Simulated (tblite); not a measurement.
# GFN2-xTB run of CH3AuS (SMILES C[S][Au])

Aim: the electronic atomisation energy of CH3AuS at GFN2-xTB, from 5 runs. 

The calculation is run with tblite 0.8.0.

14 further runs of the same task are left out: 14 set aside as unsound or not needed.

## Step 1: The system as given

The species is CH3AuS (6 atoms), meant as a singlet with charge 0. As SMILES, `C[S][Au]`. The shape is that of a PBE0-D4/def2-TZVP optimisation.

Bond lengths: C1–S2 1.808 Å, S2–Au3 2.237 Å, C1–H4 1.093 Å, C1–H5 1.089 Å, C1–H6 1.089 Å. Angles: C1–S2–Au3 104.1°, S2–C1–H4 104.9°, S2–C1–H5 112.1°, S2–C1–H6 112.1°, H4–C1–H5 108.6°, H4–C1–H6 108.6°, H5–C1–H6 110.4°.

## Step 2: Energy and gradient at GFN2-xTB

The input, input.xyz:

```xyz
6

C     -0.363800     0.373900    -0.310200
S      0.030700    -1.350900     0.064100
Au     1.799200    -1.221800     1.428300
H     -1.228200     0.325700    -0.978000
H      0.449200     0.876400    -0.831400
H     -0.645000     0.932600     0.580900
```

The input, script.py:

```python
# GFN2-xTB energy and gradient with ASE
import json
import numpy as np
from ase.io import read
from tblite.ase import TBLite
from ase.units import Hartree
from ase.units import Debye

system = read("input.xyz")
start = system.get_positions()

system.calc = TBLite(
    method="GFN2-xTB",
    multiplicity=1,
    accuracy=0.1,
    spin_polarization=1.0,
    verbosity=0,
)
print(f"Energy: {system.get_potential_energy() / Hartree:.6f} Eh")
print(f"Dipole: {np.linalg.norm(system.get_dipole_moment()) / Debye:.4f} D")
print("Charges:", np.round(system.get_charges(), 4))
print("Forces (eV/angstrom):")
for a, F in zip(system, system.get_forces()):
    print(f"{a.symbol:<2} {F[0]:11.6f} {F[1]:11.6f} {F[2]:11.6f}")
json.dump(dict(energy=system.get_potential_energy(), forces=system.get_forces().tolist(), dipole=system.get_dipole_moment().tolist(), charges=system.get_charges().tolist(),
               symbols=system.get_chemical_symbols(), start=start.tolist(), final=system.positions.tolist()), open("results.json", "w"))
```

The run is started by

```bash
$ python script.py
```

The program printed:

```text
Energy: -10.779452 Eh
Dipole: 3.8693 D
Charges: [-0.0287 -0.3776  0.2773  0.0557  0.0366  0.0366]
Forces (eV/angstrom):
C    -0.323406    0.352414   -0.262517
S    -0.394744   -0.156259   -0.299482
Au    0.489782    0.041063    0.377662
H     0.118925    0.011480    0.091791
H     0.023679   -0.122276    0.086847
H     0.085763   -0.126421    0.005699
```

It took 0.96 s on 1 thread of Intel Xeon at 2.70GHz, shared host.

## Step 3: The Au atom: a single-point energy at GFN2-xTB

The input, script.py:

```python
import json
import numpy as np
from tblite.interface import Calculator

symbols = ["Au"]
numbers = np.array([79])
positions = np.array([  # bohr
    [0.000000, 0.000000, 0.000000],
])

calculator = Calculator("GFN2-xTB", numbers, positions, charge=0, uhf=1)
calculator.set("verbosity", 0)
calculator.set("accuracy", 0.1)
calculator.add("spin-polarization", 1.0)
sp = calculator.singlepoint()

print(f"Total energy: {sp.get('energy') * 2625.4996:.8f} kJ/mol")
eps = np.atleast_2d(sp.get("orbital-energies")) * 27.211386
occ = np.atleast_2d(sp.get("orbital-occupations"))
filled = occ.sum(axis=0) if eps.shape[0] == 1 else occ[0]
homo = np.nonzero(filled > 0.5)[0].max()
print("  MO   occupation   energy/eV")
for i in range(max(0, homo - 4), min(eps.shape[1], homo + 5)):
    print(f"{i + 1:4d} {filled[i]:10.4f} {eps[0, i]:12.4f}")
mu = sp.get("dipole") * 2.541746
print(f"dipole: {np.linalg.norm(mu):.4f} D, components " + " ".join(f"{c:.4f}" for c in mu))
q = sp.get("charges")
print("Charges:", " ".join(f"{s}{i + 1}={c:+.4f}" for i, (s, c) in enumerate(zip(symbols, q))))
out = {k: np.asarray(sp.get(k)).tolist() for k in ("energy", "gradient", "charges", "dipole", "orbital-energies", "orbital-occupations")}
out.update(symbols=symbols, positions=(positions * 0.529177210903).tolist())
json.dump(out, open("results.json", "w"))
```

Run the same way, it converges to -3.80907 Eh (log not shown).

## Step 4: The C atom: a single-point energy at GFN2-xTB

The input, input.xyz:

```xyz
1

C      0.000000     0.000000     0.000000
```

The input, run.py:

```python
# GFN2-xTB single point
import json
import numpy as np
from tblite.interface import Calculator
from tblite.interface import symbols_to_numbers

symbols = list(map(str, np.loadtxt("input.xyz", skiprows=2, usecols=0, dtype=str, ndmin=1)))
numbers = np.array(symbols_to_numbers(symbols))
positions = np.loadtxt("input.xyz", skiprows=2, usecols=(1, 2, 3), ndmin=2) / 0.52917721

calc = Calculator("GFN2-xTB", numbers, positions, charge=0, uhf=2)
calc.set("verbosity", 0)
calc.set("accuracy", 0.1)
calc.add("spin-polarization", 1.0)
sp = calc.singlepoint()

print(f"total energy: {sp.get('energy') * 27.211386:.8f} eV")
eps = np.atleast_2d(sp.get("orbital-energies")) * 27.211386
occ = np.atleast_2d(sp.get("orbital-occupations"))
filled = occ.sum(axis=0) if eps.shape[0] == 1 else occ[0]
homo = np.nonzero(filled > 0.5)[0].max()
print(f"HOMO {eps[0, homo]:.4f} eV")
if homo + 1 < eps.shape[1]:
    print(f"LUMO {eps[0, homo + 1]:.4f} eV, gap {eps[0, homo + 1] - eps[0, homo]:.4f} eV")
mu = sp.get("dipole") * 2.541746
print(f"|mu|: {np.linalg.norm(mu):.4f} D, components " + " ".join(f"{c:.4f}" for c in mu))
q = sp.get("charges")
print("Charges:", " ".join(f"{s}{i + 1}={c:+.4f}" for i, (s, c) in enumerate(zip(symbols, q))))
out = {k: np.asarray(sp.get(k)).tolist() for k in ("energy", "gradient", "charges", "dipole", "orbital-energies", "orbital-occupations")}
out.update(symbols=symbols, positions=(positions * 0.529177210903).tolist())
json.dump(out, open("results.json", "w"))
```

Run the same way, it converges to -1.83865 Eh (log not shown).

## Step 5: The H atom: a single-point energy at GFN2-xTB

The input, calc.py:

```python
import json
import numpy as np
from ase import Atoms
from tblite.ase import TBLite
from ase.units import kJ, mol as mol_
from ase.units import Debye

mol = Atoms(
    symbols=["H"],
    positions=[
        [0.000000, 0.000000, 0.000000],
    ],
)
start = mol.get_positions()

mol.calc = TBLite(
    method="GFN2-xTB",
    multiplicity=2,
    accuracy=0.1,
    spin_polarization=1.0,
    verbosity=0,
)
print(f"Energy: {mol.get_potential_energy() / (kJ / mol_):.6f} kJ/mol")
print(f"Dipole: {np.linalg.norm(mol.get_dipole_moment()) / Debye:.4f} D")
for a, q in zip(mol, mol.get_charges()):
    print(f"{a.symbol}{a.index + 1} {q:+.4f}")
json.dump(dict(energy=mol.get_potential_energy(), forces=mol.get_forces().tolist(), dipole=mol.get_dipole_moment().tolist(), charges=mol.get_charges().tolist(),
               symbols=mol.get_chemical_symbols(), start=start.tolist(), final=mol.positions.tolist()), open("results.json", "w"))
```

The run is started by

```bash
$ python calc.py
```

The program printed:

```text
Energy: -1127.114560 kJ/mol
Dipole: 0.0000 D
H1 +0.0000
```

It took 0.35 s on 1 thread of Intel Xeon at 2.70GHz, shared host.

## Step 6: The S atom: the energy at GFN2-xTB

The input, xtb_job.py:

```python
import json
import numpy as np
from tblite.interface import Calculator
from tblite.interface import symbols_to_numbers

geometry = """
S      0.000000     0.000000     0.000000
"""
lines = [l.split() for l in geometry.strip().splitlines()]
symbols = [l[0] for l in lines]
numbers = np.array(symbols_to_numbers(symbols))
positions = np.array([l[1:4] for l in lines], float) / 0.5291772

calculator = Calculator("GFN2-xTB", numbers, positions, charge=0, uhf=2)
calculator.set("verbosity", 0)
calculator.set("accuracy", 0.1)
calculator.add("spin-polarization", 1.0)
wfn = calculator.singlepoint()

print(f"Energy: {wfn.get('energy') * 2625.4996:.8f} kJ/mol")
eps = np.atleast_2d(wfn.get("orbital-energies")) * 27.211386
occ = np.atleast_2d(wfn.get("orbital-occupations"))
filled = occ.sum(axis=0) if eps.shape[0] == 1 else occ[0]
homo = np.nonzero(filled > 0.5)[0].max()
print(f"HOMO {eps[0, homo]:.4f} eV")
if homo + 1 < eps.shape[1]:
    print(f"LUMO {eps[0, homo + 1]:.4f} eV, gap {eps[0, homo + 1] - eps[0, homo]:.4f} eV")
mu = wfn.get("dipole") * 2.541746
print(f"dipole: {np.linalg.norm(mu):.4f} D, components " + " ".join(f"{c:.4f}" for c in mu))
q = wfn.get("charges")
print("Charges:", " ".join(f"{s}{i + 1}={c:+.4f}" for i, (s, c) in enumerate(zip(symbols, q))))
out = {k: np.asarray(wfn.get(k)).tolist() for k in ("energy", "gradient", "charges", "dipole", "orbital-energies", "orbital-occupations")}
out.update(symbols=symbols, positions=(positions * 0.529177210903).tolist())
json.dump(out, open("results.json", "w"))
```

Run the same way, it converges to -3.17746 Eh (log not shown).

## Step 7: Outcome

At GFN2-xTB:

```
                                      quantity         value
                        molecule: total energy  -10.77945 Eh
                       molecule: dipole moment        3.87 D
            molecule: largest force on an atom    0.620 eV/Å
                         Au atom: total energy   -3.80907 Eh
                        Au atom: dipole moment        0.00 D
Au atom: HOMO energy (as the program lists it)      -8.04 eV
Au atom: LUMO energy (as the program lists it)       0.64 eV
             Au atom: largest force on an atom    0.000 eV/Å
                          C atom: total energy   -1.83865 Eh
                         C atom: dipole moment        0.00 D
 C atom: HOMO energy (as the program lists it)     -14.11 eV
              C atom: largest force on an atom    0.000 eV/Å
                          H atom: total energy   -0.42930 Eh
                         H atom: dipole moment        0.00 D
              H atom: largest force on an atom    0.000 eV/Å
                          S atom: total energy   -3.17746 Eh
                         S atom: dipole moment        0.00 D
 S atom: HOMO energy (as the program lists it)     -12.22 eV
 S atom: LUMO energy (as the program lists it)      -1.08 eV
              S atom: largest force on an atom    0.000 eV/Å
                 electronic atomisation energy     18.133 eV
```

Taking the molecule apart into free atoms costs 18.13 eV (1750 kJ/mol), before zero-point energy and without spin-orbit coupling. The largest force (molecule) is 0.62 eV/Å: the shape isn't a stationary point for this species at this level. Tight-binding and semi-empirical models aren't fitted to free atoms, so this value can be far from the true one. Mulliken charges (molecule) run from -0.38 on S2 to +0.28 on Au3.
